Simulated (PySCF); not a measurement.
# CaSb (quartet): spin, charge, geometry and surroundings

Aim: change spin, charge, geometry, field or solvent of CaSb (quartet), one at a time, and compare with the base run.

Computed with PySCF 2.14.0. Level: each script names its method and basis.

## Step 1: The system as given

CaSb (quartet): 2 atoms, charge 0, spin multiplicity 4.

No contacts short enough for the rule that draws bonds.

## Step 2: The base run

File input.py:

```python
from pyscf import gto, scf, mp

mol = gto.M(
    atom='Ca 0 0 0; Sb 0 0 3.398',
    basis='def2-svp',
    ecp={'Sb': 'def2-svp'},
    charge=0,
    spin=3,
    symmetry=True,
    verbose=4,
)
mf = scf.UHF(mol)
mf.kernel()
mp.MP2(mf, frozen=9).kernel()
mf.dip_moment()
print('orbital energies (hartree):', [e[max(0, n-3):n+3].round(4) for e, n in zip(mf.mo_energy, mol.nelec)])
```

Command:

```bash
$ OMP_NUM_THREADS=1 python input.py
```

Its log is not repeated here.

It gives: E(SCF) = -915.947937 Eh, E(MP2) − E(SCF) = -0.18551 Eh, ⟨S²⟩ = 3.789, μ = 4.94 D (of the SCF density).

The bond length is a typed value, not an optimised one. The quartet is typed in the script; nothing here shows that it is the ground state.

## Step 3: Bond 3.806 Å

Edit 1 changes bond length: 3.398 Å → 3.806 Å.

input.py: that of step 2 with these lines changed.

```diff
@@ -3,3 +3,3 @@
 mol = gto.M(
-    atom='Ca 0 0 0; Sb 0 0 3.398',
+    atom='Ca 0 0 0; Sb 0 0 3.806',
     basis='def2-svp',
```

Command:

```bash
$ OMP_NUM_THREADS=1 python input.py
```

Standard output, shortened:

```text
[lines on the frontier levels of each cycle are left out]
PySCF version 2.14.0

[INPUT] verbose = 4
[INPUT] num. atoms = 2
[INPUT] num. electrons = 43
[INPUT] charge = 0
[INPUT] spin (= nelec alpha-beta = 2S) = 3
[INPUT] symmetry True subgroup None
[INPUT] Mole.unit = angstrom
[INPUT] Symbol           X                Y                Z      unit          X                Y                Z       unit  Magmom
[INPUT]  1 Ca     0.000000000000   0.000000000000   0.000000000000 AA    0.000000000000   0.000000000000   0.000000000000 Bohr   0.0
[INPUT]  2 Sb     0.000000000000   0.000000000000   3.806000000000 AA    0.000000000000   0.000000000000   7.192297630095 Bohr   0.0

nuclear repulsion = 63.9573087291645
point group symmetry = Coov
symmetry origin: [0.        0.        5.1662983]
symmetry axis x: [1. 0. 0.]
symmetry axis y: [0. 1. 0.]
symmetry axis z: [0. 0. 1.]
num. orbitals of irrep A1 = 20
num. orbitals of irrep E1x = 11
num. orbitals of irrep E1y = 11
num. orbitals of irrep E2x = 4
num. orbitals of irrep E2y = 4
number of shells = 20
number of NR pGTOs = 122
number of NR cGTOs = 50
basis = def2-svp
ecp = {'Sb': 'def2-svp'}

******** <class 'pyscf.scf.uhf_symm.SymAdaptedUHF'> ********
method = SymAdaptedUHF
initial guess = minao
damping factor = 0
level_shift factor = 0
DIIS = <class 'pyscf.scf.diis.CDIIS'>
diis_start_cycle = 1
diis_space = 8
diis_damp = 0
SCF conv_tol = 1e-09
SCF conv_tol_grad = None
SCF max_cycles = 50
direct_scf = True
direct_scf_tol = 1e-13
number electrons alpha = 23  beta = 20
Freeze 0 electrons in irreps []
    43 free electrons in irreps A1 E1x E1y E2x E2y
Set gradient conv threshold to 3.16228e-05
init E= -889.938510192512

cycle= 1 E= -915.177676885626  delta_E= -25.2  |g|= 1.12  |ddm|= 6.65
cycle= 2 E= -915.223816295834  delta_E= -0.0461  |g|= 0.791  |ddm|= 3.64
cycle= 3 E= -915.855409427259  delta_E= -0.632  |g|= 0.206  |ddm|= 2.07
cycle= 4 E= -915.921321236084  delta_E= -0.0659  |g|= 0.0523  |ddm|= 0.68
cycle= 5 E= -915.932135248989  delta_E= -0.0108  |g|= 0.0298  |ddm|= 0.31
cycle= 6 E= -915.93643473204  delta_E= -0.0043  |g|= 0.0166  |ddm|= 0.211
cycle= 7 E= -915.938453688807  delta_E= -0.00202  |g|= 0.0104  |ddm|= 0.16
cycle= 8 E= -915.939497531265  delta_E= -0.00104  |g|= 0.00674  |ddm|= 0.124
cycle= 9 E= -915.940091263811  delta_E= -0.000594  |g|= 0.00345  |ddm|= 0.126
cycle= 10 E= -915.940233957576  delta_E= -0.000143  |g|= 0.00201  |ddm|= 0.0513
cycle= 11 E= -915.940294096634  delta_E= -6.01e-05  |g|= 0.000875  |ddm|= 0.0432
cycle= 12 E= -915.940304258584  delta_E= -1.02e-05  |g|= 0.000337  |ddm|= 0.0163
cycle= 13 E= -915.940305369146  delta_E= -1.11e-06  |g|= 0.000122  |ddm|= 0.00745
cycle= 14 E= -915.940305469206  delta_E= -1e-07  |g|= 6.83e-05  |ddm|= 0.00199
cycle= 15 E= -915.940305503732  delta_E= -3.45e-08  |g|= 2.14e-05  |ddm|= 0.00105
cycle= 16 E= -915.940305507689  delta_E= -3.96e-09  |g|= 6.3e-06  |ddm|= 0.000256
cycle= 17 E= -915.940305507939  delta_E= -2.49e-10  |g|= 1.4e-06  |ddm|= 7.37e-05
Extra cycle  E= -915.940305507942  delta_E= -2.96e-12  |g|= 7.63e-07  |ddm|= 4.9e-06
converged SCF energy = -915.940305507942  <S^2> = 3.8834818  2S+1 = 4.0661932

******** <class 'pyscf.mp.ump2.UMP2'> ********
nocc = (np.int64(14), np.int64(11)), nmo = (41, 41)
frozen orbitals 9
E(UMP2) = -916.126274215685  E_corr = -0.185968707743804
E(SCS-UMP2) = -916.11445941404  E_corr = -0.174153906098117
E_corr(same-spin) = -0.056548319070517
E_corr(oppo-spin) = -0.129420388673287
Dipole moment(X, Y, Z, Debye):  0.00000,  0.00000, -3.61787
orbital energies (hartree): [array([-0.3017, -0.2981, -0.2134,  0.0626,  0.0626,  0.0672]), array([-1.3524, -0.4999, -0.2098,  0.0025,  0.0444,  0.0444])]
```

It took 1.4 s on 1 thread of Arm Neoverse V1, shared host.

Outcome: E(SCF) = -915.940306 Eh (+0.2077 eV), E(MP2) − E(SCF) = -0.18597 Eh, ⟨S²⟩ = 3.883, μ = 3.62 D (of the SCF density).

## Step 4: Bond 3.296 Å

Edit 2 changes bond length: 3.398 Å → 3.296 Å.

input.py: that of step 2 with these lines changed.

```diff
@@ -3,3 +3,3 @@
 mol = gto.M(
-    atom='Ca 0 0 0; Sb 0 0 3.398',
+    atom='Ca 0 0 0; Sb 0 0 3.296',
     basis='def2-svp',
```

Command:

```bash
$ OMP_NUM_THREADS=1 python input.py
```

Standard output, shortened:

```text
[lines on the frontier levels of each cycle are left out]
[... 11 set-up lines left out, the same as in an earlier log ...]
[INPUT]  2 Sb     0.000000000000   0.000000000000   3.296000000000 AA    0.000000000000   0.000000000000   6.228537306566 Bohr   0.0
[... 1 set-up line left out, the same as in an earlier log ...]
nuclear repulsion = 73.853615601699
[... 1 set-up line left out, the same as in an earlier log ...]
symmetry origin: [0.         0.         4.47401976]
[... 32 set-up lines left out, the same as in an earlier log ...]
init E= -889.999451023201

cycle= 1 E= -915.208348871266  delta_E= -25.2  |g|= 1.13  |ddm|= 6.72
cycle= 2 E= -915.65989855607  delta_E= -0.452  |g|= 0.595  |ddm|= 3.57
cycle= 3 E= -915.922837077561  delta_E= -0.263  |g|= 0.105  |ddm|= 1.39
cycle= 4 E= -915.940988525974  delta_E= -0.0182  |g|= 0.0348  |ddm|= 0.39
cycle= 5 E= -915.946315917436  delta_E= -0.00533  |g|= 0.018  |ddm|= 0.23
cycle= 6 E= -915.94852362035  delta_E= -0.00221  |g|= 0.00767  |ddm|= 0.179
cycle= 7 E= -915.948987154708  delta_E= -0.000464  |g|= 0.00466  |ddm|= 0.0617
cycle= 8 E= -915.949204390954  delta_E= -0.000217  |g|= 0.0025  |ddm|= 0.054
cycle= 9 E= -915.949267011432  delta_E= -6.26e-05  |g|= 0.000921  |ddm|= 0.0385
cycle= 10 E= -915.949273127483  delta_E= -6.12e-06  |g|= 0.000455  |ddm|= 0.0115
cycle= 11 E= -915.949274544484  delta_E= -1.42e-06  |g|= 0.000233  |ddm|= 0.00504
cycle= 12 E= -915.949274983585  delta_E= -4.39e-07  |g|= 0.000104  |ddm|= 0.00277
cycle= 13 E= -915.949275083325  delta_E= -9.97e-08  |g|= 2.94e-05  |ddm|= 0.00179
cycle= 14 E= -915.949275088029  delta_E= -4.7e-09  |g|= 1.54e-05  |ddm|= 0.000243
cycle= 15 E= -915.949275089662  delta_E= -1.63e-09  |g|= 3.8e-06  |ddm|= 0.0002
cycle= 16 E= -915.949275089727  delta_E= -6.5e-11  |g|= 7.96e-07  |ddm|= 3.33e-05
Extra cycle  E= -915.949275089726  delta_E= 3.41e-13  |g|= 4.17e-07  |ddm|= 4.26e-06
converged SCF energy = -915.949275089726  <S^2> = 3.7778751  2S+1 = 4.0139133

******** <class 'pyscf.mp.ump2.UMP2'> ********
nocc = (np.int64(14), np.int64(11)), nmo = (41, 41)
frozen orbitals 9
E(UMP2) = -916.134638431377  E_corr = -0.185363341651094
E(SCS-UMP2) = -916.122131237355  E_corr = -0.172856147628473
E_corr(same-spin) = -0.0572075334840469
E_corr(oppo-spin) = -0.128155808167048
Dipole moment(X, Y, Z, Debye):  0.00000,  0.00000, -4.89038
orbital energies (hartree): [array([-0.2885, -0.2885, -0.2125,  0.0547,  0.0547,  0.0621]), array([-1.3509e+00, -5.1140e-01, -2.3160e-01,  6.0000e-04,  4.3500e-02,
        4.3500e-02])]
```

It took 1.5 s on 1 thread of Arm Neoverse V1, shared host.

This run: E(SCF) = -915.949275 Eh (-0.0364 eV), E(MP2) − E(SCF) = -0.18536 Eh, ⟨S²⟩ = 3.778, μ = 4.89 D (of the SCF density).

## Step 5: Bond 3.16 Å

Edit 3 changes bond length: 3.398 Å → 3.16 Å.

input.py: that of step 2 with these lines changed.

```diff
@@ -3,3 +3,3 @@
 mol = gto.M(
-    atom='Ca 0 0 0; Sb 0 0 3.398',
+    atom='Ca 0 0 0; Sb 0 0 3.16',
     basis='def2-svp',
```

Command:

```bash
$ OMP_NUM_THREADS=1 python input.py
```

Standard output, shortened:

```text
[lines on the frontier levels of each cycle are left out]
[... 11 set-up lines left out, the same as in an earlier log ...]
[INPUT]  2 Sb     0.000000000000   0.000000000000   3.160000000000 AA    0.000000000000   0.000000000000   5.971534553626 Bohr   0.0
[... 1 set-up line left out, the same as in an earlier log ...]
nuclear repulsion = 77.0321256402532
[... 1 set-up line left out, the same as in an earlier log ...]
symmetry origin: [0.         0.         4.28941214]
[... 32 set-up lines left out, the same as in an earlier log ...]
init E= -890.025737407012

cycle= 1 E= -915.218301958834  delta_E= -25.2  |g|= 1.13  |ddm|= 6.74
cycle= 2 E= -915.699800335699  delta_E= -0.481  |g|= 0.572  |ddm|= 3.59
cycle= 3 E= -915.92649353414  delta_E= -0.227  |g|= 0.093  |ddm|= 1.29
cycle= 4 E= -915.941432474159  delta_E= -0.0149  |g|= 0.0328  |ddm|= 0.361
cycle= 5 E= -915.946507366919  delta_E= -0.00507  |g|= 0.0175  |ddm|= 0.223
cycle= 6 E= -915.948758272404  delta_E= -0.00225  |g|= 0.00869  |ddm|= 0.166
cycle= 7 E= -915.949396924161  delta_E= -0.000639  |g|= 0.00515  |ddm|= 0.0788
cycle= 8 E= -915.949667967176  delta_E= -0.000271  |g|= 0.0022  |ddm|= 0.0714
cycle= 9 E= -915.949706326274  delta_E= -3.84e-05  |g|= 0.000619  |ddm|= 0.0328
cycle= 10 E= -915.94970829509  delta_E= -1.97e-06  |g|= 0.00027  |ddm|= 0.0067
cycle= 11 E= -915.949708662316  delta_E= -3.67e-07  |g|= 0.000132  |ddm|= 0.00253
cycle= 12 E= -915.94970877891  delta_E= -1.17e-07  |g|= 6.64e-05  |ddm|= 0.00129
cycle= 13 E= -915.949708811903  delta_E= -3.3e-08  |g|= 2.08e-05  |ddm|= 0.000911
cycle= 14 E= -915.949708814456  delta_E= -2.55e-09  |g|= 1.03e-05  |ddm|= 0.000194
cycle= 15 E= -915.949708815169  delta_E= -7.13e-10  |g|= 2.56e-06  |ddm|= 0.000136
Extra cycle  E= -915.949708815189  delta_E= -1.96e-11  |g|= 1.49e-06  |ddm|= 9.32e-06
converged SCF energy = -915.949708815189  <S^2> = 3.7689547  2S+1 = 4.0094662

******** <class 'pyscf.mp.ump2.UMP2'> ********
nocc = (np.int64(14), np.int64(11)), nmo = (41, 41)
frozen orbitals 9
E(UMP2) = -916.135029208401  E_corr = -0.185320393212937
E(SCS-UMP2) = -916.12227237484  E_corr = -0.172563559651452
E_corr(same-spin) = -0.0574856679277757
E_corr(oppo-spin) = -0.127834725285161
Dipole moment(X, Y, Z, Debye):  0.00000,  0.00000, -4.70860
orbital energies (hartree): [array([-0.2905, -0.2905, -0.2101,  0.0557,  0.0557,  0.0623]), array([-1.3469, -0.5179, -0.238 ,  0.0021,  0.0404,  0.0404])]
```

Wall time 1.4 s (1 thread of Arm Neoverse V1, shared host).

This run: E(SCF) = -915.949709 Eh (-0.0482 eV), 15 cycles, E(MP2) − E(SCF) = -0.18532 Eh, ⟨S²⟩ = 3.769, μ = 4.71 D (of the SCF density).

## Step 6: Side by side

```csv
run,E(SCF) (hartree),from base (eV),cycles,"gap, α spin (eV)",dipole (D),after the SCF
base,-915.947937,0,16,7.31,4.94,MP2 correlation -5.048 eV
bond 3.806 Å,-915.940306,+0.2077,17,7.51,3.62,MP2 correlation -5.060 eV
bond 3.296 Å,-915.949275,-0.0364,16,7.27,4.89,MP2 correlation -5.044 eV
bond 3.16 Å,-915.949709,-0.0482,15,7.23,4.71,MP2 correlation -5.043 eV
```

In words: Of the runs whose energies can be compared, “bond 3.806 Å” moves the SCF energy most (+0.208 eV).
